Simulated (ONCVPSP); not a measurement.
**Ge: generating and testing an ONCV potential**

Do these settings give a usable potential? It is generated, then checked for transferability, scattering, ghosts and hardness.

Method: ONCVPSP 4.0.1.1 (patched build), PBE, scalar-relativistic.

15 further runs of the same task are left out: 2 that didn't finish, 13 set aside as unsound or not needed.

### 1 The atom and the settings

The settings as typed:

| Item | Value |
| --- | --- |
| element | germanium (Ge, Z = 32) |
| type | optimised norm-conserving Vanderbilt (ONCV) |
| frozen core | [Ne] 3s2 |
| valence charge | 20 |
| reference configuration | 3p6 3d10 4s2 4p2 |
| partial waves | 4s: rc 1.85 bohr, ncon 5, nbas 8, qcut 3 1/bohr, 1 projector; 3p+4p: rc 1.15 bohr, ncon 5, nbas 9, qcut 11.7 1/bohr, 2 projectors; 3d: rc 1.15 bohr, ncon 4, nbas 9, qcut 15.5 1/bohr, local |
| local potential | the d channel |
| core correction | polynomial model core, fcfact 0.5 |

The outer shells as boxes (Hund's rule for the drawing; the calculation is spin-unpolarised):

```
[Ne] core
3s [↑↓]
3p [↑↓][↑↓][↑↓]
3d [↑↓][↑↓][↑↓][↑↓][↑↓]
4s [↑↓]
4p [↑ ][↑ ][  ]
```

An earlier all-electron run gives the scale for the radii.

All-electron outer shells of the reference configuration (PBE, scalar-relativistic, ld1.x):

```csv
shell,level (eV),outermost node (bohr),outermost maximum (bohr)
2p,-1198.71,–,0.14
3s,-168.49,0.26,0.54
3p,-115.62,0.23,0.54
3d,-29.31,–,0.50
4s,-11.73,0.77,1.75
4p,-3.90,0.82,2.22
```

### 2 Generating the potential

The input, Ge.dat:

```
# ATOM AND REFERENCE CONFIGURATION
# atsym  z   nc   nv     iexc    psfile
  Ge 32.00    4    4        4      upf
#
#   n    l    f
    1    0    2.00
    2    0    2.00
    2    1    6.00
    3    0    2.00
    3    1    6.00
    3    2   10.00
    4    0    2.00
    4    1    2.00
#
# PSEUDOPOTENTIAL AND OPTIMIZATION
# lmax
    2
#
#   l,   rc,      ep,       ncon, nbas, qcut
    0    1.85    0.00    5    8    3.00
    1    1.15    0.00    5    9   11.70
    2    1.15    0.00    4    9   15.50
#
# LOCAL POTENTIAL
# lloc, lpopt,  rc(5),   dvloc0
    2    5    1.15    0.00
#
# VANDERBILT-KLEINMAN-BYLANDER PROJECTORs
# l, nproj, debl
    0    1    3.80
    1    2    0.50
    2    0    2.10
#
# MODEL CORE CHARGE
# icmod, fcfact, rcfact
    1    0.50    0.00
#
# LOG DERIVATIVE ANALYSIS
# epsh1, epsh2, depsh
   -6.00    5.00    0.04
#
# OUTPUT GRID
# rlmax, drl
    6.00    0.01
#
# TEST CONFIGURATIONS
# ncnf
    4
# nvcnf
#   n    l    f
    4
    3    1    6.00
    3    2   10.00
    4    0    2.00
    4    1    1.00
#
    4
    3    1    6.00
    3    2   10.00
    4    0    2.00
    4    1    0.00
#
    4
    3    1    6.00
    3    2   10.00
    4    0    1.00
    4    1    0.00
#
    4
    3    1    6.00
    3    2   10.00
    4    0    1.00
    4    1    3.00
#
```

The run is started by

```bash
$ oncvpsp.x < Ge.dat > Ge.out
```

Output in Ge.out (without the consistency checks and plot data):

```text
ONCVPSP  (Optimized Norm-Conservinng Vanderbilt PSeudopotential)
scalar-relativistic version 4.0.1.1, modified

#   n    l    f        energy (Ha)
    1    0    2.00    -4.0281571E+02
    2    0    2.00    -5.0412488E+01
    2    1    6.00    -4.4051811E+01
    3    0    2.00    -6.1919266E+00
    3    1    6.00    -4.2489733E+00
    3    2   10.00    -1.0771536E+00
    4    0    2.00    -4.3112376E-01
    4    1    2.00    -1.4315416E-01

Reference configufation results
  iterations    25
  all-electron total energy (Ha)   -2.09883316D+03

Begin loop to  construct optimized pseudo wave functions
and semi-local pseudopoentials for all angular momenta

Calculating optimized projector #   1

 for l=   0

    Fraction of norm inside rc  0.418846
    Optimizing pswf for qcut=   3.01 a_B^-1,  ecut=   4.52 Ha
    Residual kinetic energy error=  2.01D-02 Ha

    Energy error per electron        Cutoff
         Ha          eV             Ha
         0.01000     0.27211        5.80
         0.00100     0.02721       33.33
         0.00010     0.00272       44.31
         0.00001     0.00027       50.86

Calculating optimized projector #   1

 for l=   1

    Fraction of norm inside rc  0.954635
    Optimizing pswf for qcut=  11.72 a_B^-1,  ecut=  68.66 Ha
    Residual kinetic energy error=  1.48D-05 Ha

    Energy error per electron        Cutoff
         Ha          eV             Ha
         0.01000     0.27211       44.69
         0.00100     0.02721       54.56
         0.00010     0.00272       62.41
         0.00001     0.00027       72.50

Calculating optimized projector #   2

 for l=   1

    Fraction of norm inside rc  0.030765
    Optimizing pswf for qcut=  11.72 a_B^-1,  ecut=  68.66 Ha
    Residual kinetic energy error=  1.90D-06 Ha

    Energy error per electron        Cutoff
         Ha          eV             Ha
         0.01000     0.27211       31.11
         0.00100     0.02721       44.10
         0.00010     0.00272       54.84
         0.00001     0.00027       63.23

Calculating optimized projector #   1

 for l=   2

    Fraction of norm inside rc  0.868646
    Optimizing pswf for qcut=  15.49 a_B^-1,  ecut= 119.99 Ha
    Residual kinetic energy error=  1.59D-07 Ha

    Energy error per electron        Cutoff
         Ha          eV             Ha
         0.01000     0.27211       75.36
         0.00100     0.02721       88.44
         0.00010     0.00272       99.10
         0.00001     0.00027      106.98

Construct Vanderbilt / Kleinmman-Bylander projectors

B matrix Hermiticity error, ll=   1
   1   2    4.6384E-04

  Orthonormal projector coefficients  9.7897E+00 -3.3301E+00

Model core correction analysis
  based on d2Exc/dn_idn_j

d2excae - all-electron derivatives

   -4.229344D-02   -3.426680D-02   -3.057106D-03   -1.345816D-03
   -3.427248D-02   -3.326143D-02   -5.121206D-03   -2.031528D-03
   -3.181752D-03   -5.661952D-03   -1.395436D-02   -5.909524D-03
   -1.434965D-03   -2.467077D-03   -7.024916D-03   -3.078678D-03

d2excps - pseudofunction derivatives with no core correction

   -4.726835D-02   -4.054205D-02   -2.641775D-03   -1.569938D-03
   -4.054777D-02   -3.752378D-02   -5.028650D-03   -2.163690D-03
   -2.766856D-03   -5.571809D-03   -1.413463D-02   -5.934151D-03
   -1.659423D-03   -2.601192D-03   -7.054697D-03   -3.128709D-03

rms 2nd derivative error    2.763709E-03

Polynomial model core charge

d2excps - pseudofunction derivatives with core correction

   -4.060552D-02   -3.642912D-02   -2.520189D-03   -1.331211D-03
   -3.643467D-02   -3.431611D-02   -4.879672D-03   -2.033964D-03
   -2.644728D-03   -5.420451D-03   -1.391677D-02   -5.844042D-03
   -1.420283D-03   -2.469523D-03   -6.959515D-03   -3.074997D-03

rms 2nd derivative error    9.359451E-04

Pseudoatom total energy -227.555493

Diagnostic tests using Vanderbilt-Kleinman-Bylander pseudopotentials
  1 or more projectors used as specified by nproj input data

   l    rcore       rmatch      e in        delta e   norm test  slope test

   0   1.8521509   1.9083862  -0.4311238  -0.0000023   0.9999996   1.0000176

   1   1.1546115   1.1896681  -4.2489733  -0.0000047   1.0003822   1.0003777
   1   1.1546115   1.1896681  -0.1431542   0.0000102   1.0000692   1.0000596

   2   1.1546115   1.1896681  -1.0771536  -0.0000078   0.9999928   1.0000183

 Testing for bound ghosts
   n   l    E NL Schr. Eq   E Basis Diag.   E Cutoff

       0                      -13.866640     54.48  WARNING - GHOST(-)
   1   0       -0.431126       -0.427862     54.48

   2   1       -4.248978       -4.248974    297.79
   3   1       -0.143144        0.082659    297.79

 Testing for highly-localized positive-energy ghosts
       l    <radius>/rc     E Basis Diag.   E Cutoff

Test configuration 0

   n   l     f        eae           eps        diff
   1   0  2.0000 -402.81570560
   2   0  2.0000  -50.41248757
   2   1  6.0000  -44.05181077
   3   0  2.0000   -6.19192659
   3   1  6.0000   -4.24897334   -4.24897800   -4.67D-06
   3   2 10.0000   -1.07715362   -1.07716146   -7.84D-06
   4   0  2.0000   -0.43112376   -0.43112608   -2.32D-06
   4   1  2.0000   -0.14315416   -0.14314399    1.02D-05

    Total energies and differences
      AE_ref= -2.09883316D+03  AE_tst= -2.09883316D+03  dif=  0.00D+00
      PS_ref= -2.27555493D+02  PS_tst= -2.27555493D+02  dif= -4.55D-13
      PSP excitation error=  4.55D-13

Test configuration 1

   n   l     f        eae           eps        diff
   1   0  2.0000 -403.15060002
   2   0  2.0000  -50.74465659
   2   1  6.0000  -44.38432619
   3   0  2.0000   -6.52362329
   3   1  6.0000   -4.58069972   -4.58118621   -4.86D-04
   3   2 10.0000   -1.40818962   -1.40846588   -2.76D-04
   4   0  2.0000   -0.72980429   -0.72962951    1.75D-04
   4   1  1.0000   -0.41315242   -0.41306782    8.46D-05

    Total energies and differences
      AE_ref= -2.09883316D+03  AE_tst= -2.09855959D+03  dif=  2.74D-01
      PS_ref= -2.27555493D+02  PS_tst= -2.27281924D+02  dif=  2.74D-01
      PSP excitation error=  1.17D-06

Test configuration 2

   n   l     f        eae           eps        diff
   1   0  2.0000 -403.55957955
   2   0  2.0000  -51.14734444
   2   1  6.0000  -44.78776752
   3   0  2.0000   -6.92516083
   3   1  6.0000   -4.98220147   -4.98301204   -8.11D-04
   3   2 10.0000   -1.80786425   -1.80820773   -3.43D-04
   4   0  2.0000   -1.07491036   -1.07435783    5.53D-04

    Total energies and differences
      AE_ref= -2.09883316D+03  AE_tst= -2.09799220D+03  dif=  8.41D-01
      PS_ref= -2.27555493D+02  PS_tst= -2.26714661D+02  dif=  8.41D-01
      PSP excitation error=  1.22D-04

Test configuration 3

   n   l     f        eae           eps        diff
   1   0  2.0000 -404.08879965
   2   0  2.0000  -51.66384468
   2   1  6.0000  -45.30535013
   3   0  2.0000   -7.44173834
   3   1  6.0000   -5.49827965   -5.49387839    4.40D-03
   3   2 10.0000   -2.31871468   -2.31550645    3.21D-03
   4   0  1.0000   -1.48670540   -1.48688591   -1.81D-04

    Total energies and differences
      AE_ref= -2.09883316D+03  AE_tst= -2.09671363D+03  dif=  2.12D+00
      PS_ref= -2.27555493D+02  PS_tst= -2.25436261D+02  dif=  2.12D+00
      PSP excitation error=  2.91D-04

Test configuration 4

   n   l     f        eae           eps        diff
   1   0  2.0000 -402.88231889
   2   0  2.0000  -50.47638987
   2   1  6.0000  -44.11572528
   3   0  2.0000   -6.25782971
   3   1  6.0000   -4.31469004   -4.30975943    4.93D-03
   3   2 10.0000   -1.14104686   -1.13766371    3.38D-03
   4   0  1.0000   -0.46624101   -0.46662753   -3.87D-04
   4   1  3.0000   -0.16843102   -0.16838464    4.64D-05

    Total energies and differences
      AE_ref= -2.09883316D+03  AE_tst= -2.09854017D+03  dif=  2.93D-01
      PS_ref= -2.27555493D+02  PS_tst= -2.27262275D+02  dif=  2.93D-01
      PSP excitation error= -2.35D-04
```

Run time: 4.4 s. Hardware: 1 thread of Neoverse-N1, shared host.

Partial waves on a coarse radial grid (AE all-electron, PS pseudo):

```tsv
r (bohr)	4s AE	4s PS
0.093	0.1345	0.0179
0.185	0.1658	0.0398
0.278	-0.0804	0.0681
0.370	-0.2796	0.1015
0.463	-0.3473	0.1379
0.555	-0.3022	0.1743
0.648	-0.1885	0.2119
0.740	-0.0453	0.2524
0.833	0.1055	0.3008
0.925	0.2462	0.3587
1.018	0.3724	0.4265
1.110	0.4782	0.4986
1.203	0.5654	0.5698
1.295	0.6330	0.6323
1.388	0.6843	0.6831
1.480	0.7201	0.7196
1.573	0.7434	0.7432
1.665	0.7554	0.7554
1.758	0.7582	0.7582
1.850	0.7533	0.7533
1.943	0.7420	0.7420
2.035	0.7257	0.7257
2.128	0.7053	0.7053
2.220	0.6820	0.6820
2.313	0.6562	0.6562
2.405	0.6291	0.6291
```

Densities times 4π (e/bohr³); a dash where the program caps the true core:

```tsv
r (bohr)	pseudo valence	true core	model core
0.093	8.497	–	832.5
0.278	74.95	216.8	198
0.463	108.9	21.95	21.95
0.648	59.89	8.418	8.418
0.833	21.58	2.591	2.591
1.018	8.104	0.691	0.691
1.203	3.605	0.1736	0.1736
1.388	1.919	0.04253	0.04253
1.573	1.196	0.01034	0.01034
1.758	0.8225	0.002501	0.002501
1.943	0.5955	0.0006067	0.0006067
2.128	0.441	0.0001478	0.0001478
2.313	0.3294	3.608e-05	3.608e-05
```

### 3 Transferability, from the output's test configurations

The tests as a table, with energies relative to 3p6 3d10 4s2 4p2.

```csv
valence configuration,charge,ΔE all-electron (eV),error AE − PS (meV)
3p6 3d10 4s2 4p1,+1,7.444,0.0
3p6 3d10 4s2 4p0,+2,22.884,+3.3
3p6 3d10 4s1 4p0,+3,57.675,+7.9
3p6 3d10 4s1 4p3,0,7.972,-6.4
```

### 4 Does it scatter like the atom?

Taken from the files of the generation run. The phase is arctan(r·R′/R) of the radial function R, unwrapped, with energies in Ha. A pole is an energy at which the radial function vanishes at the test radius. The pseudo phase is shifted by a multiple of π to meet the all-electron one at the reference energy. Levels narrower than the energy grid can be missing from the poles. The last column is the largest difference on the grid between −0.5 and +0.5 Ha.

| channel | radius (bohr) | reference (Ha) | poles AE | poles PS | window around the reference with phases within 0.05 rad (Ha) | largest difference near zero (rad) |
| --- | --- | --- | --- | --- | --- | --- |
| s | 1.87 | -0.43 | 1.46 | 1.17, 3.58 | below 1.3 | 0.012 |
| p | 1.17 | -0.14 | -3.63 | -3.63 | the whole range | 0.000 |
| d | 1.17 | -1.08 | -0.26 | -0.19 | -1.8 to 0.7 | 0.040 |

Phases (rad) along the scan:

```tsv
E (Ha)	d AE	d PS	p AE	p PS
-5.96	1.223	1.236	0.909	0.908
-5.40	1.194	1.209	0.532	0.531
-4.84	1.156	1.175	-0.536	-0.536
-4.28	1.106	1.129	-1.294	-1.294
-3.72	1.031	1.061	-1.547	-1.547
-3.16	0.910	0.950	-1.671	-1.671
-2.60	0.675	0.733	-1.753	-1.753
-2.04	0.123	0.193	-1.821	-1.821
-1.48	-0.786	-0.771	-1.887	-1.887
-0.92	-1.306	-1.305	-1.958	-1.958
-0.36	-1.541	-1.528	-2.044	-2.044
0.20	-1.682	-1.652	-2.155	-2.155
0.76	-1.791	-1.740	-2.312	-2.312
1.32	-1.897	-1.814	-2.543	-2.544
1.88	-2.019	-1.888	-2.880	-2.883
2.44	-2.183	-1.968	-3.299	-3.307
3.00	-2.428	-2.066	-3.688	-3.699
3.56	-2.809	-2.194	-3.969	-3.981
4.12	-3.308	-2.373	-4.157	-4.168
4.68	-3.750	-2.632	-4.283	-4.295
```

### 5 Plane-wave cutoff and ghosts

From the same output: the cutoffs (Ha) at which the residual kinetic energy of the hardest occupied pseudo-wave falls to 1 and 0.1 mHa per electron are 88 Ha and 99 Ha.

The program's own ghost test: GHOST(-) flagged for s at -377.3 eV; no localised positive-energy state flagged.

Cutoff (Ha) at which the first wave of each channel reaches a given error (Ha per electron):

```tsv
error	s	p	d
1.0e-02	5.8	44.7	75.4
3.2e-03	15.4	49.9	82.1
1.0e-03	33.3	54.6	88.4
3.2e-04	39.8	58.6	94.0
1.0e-04	44.3	62.4	99.1
3.2e-05	47.8	65.9	103.4
1.0e-05	50.9	72.5	107.0
```

### 6 Results

```
                                                quantity                           value
  cutoffs for 1 and 0.1 mHa per electron, occupied waves                 88 Ha and 99 Ha
                                            bound ghosts                 s at -377.33 eV
                                          GHOST(+) flags              none at low energy
                            largest test error (AE − PS)  +7.9 meV, for 3p6 3d10 4s1 4p0
largest phase difference near zero energy, channels read                       0.040 rad
 rms error of d²Exc/dn², without and with the model core               2.76 and 0.94 mHa
```

What this shows: A bound ghost (s) makes it unfit for use: electrons can fall into a state that the atom doesn't have. The worst unpolarised test, 3p6 3d10 4s1 4p0, is off by 7.9 meV on 57.7 eV; by total energies transferability rates as good. Atomic tests can pass in spite of a ghost, since they solve only for the levels asked. It counts as very hard, with 88 Ha needed at the looser tolerance. At the looser tolerance the 3d wave is the slowest; 3p needs 55 Ha. Of the channels read, d scatters worst near zero energy, by up to 0.04 rad. These are tests on the free atom; a crystal test is still owed.
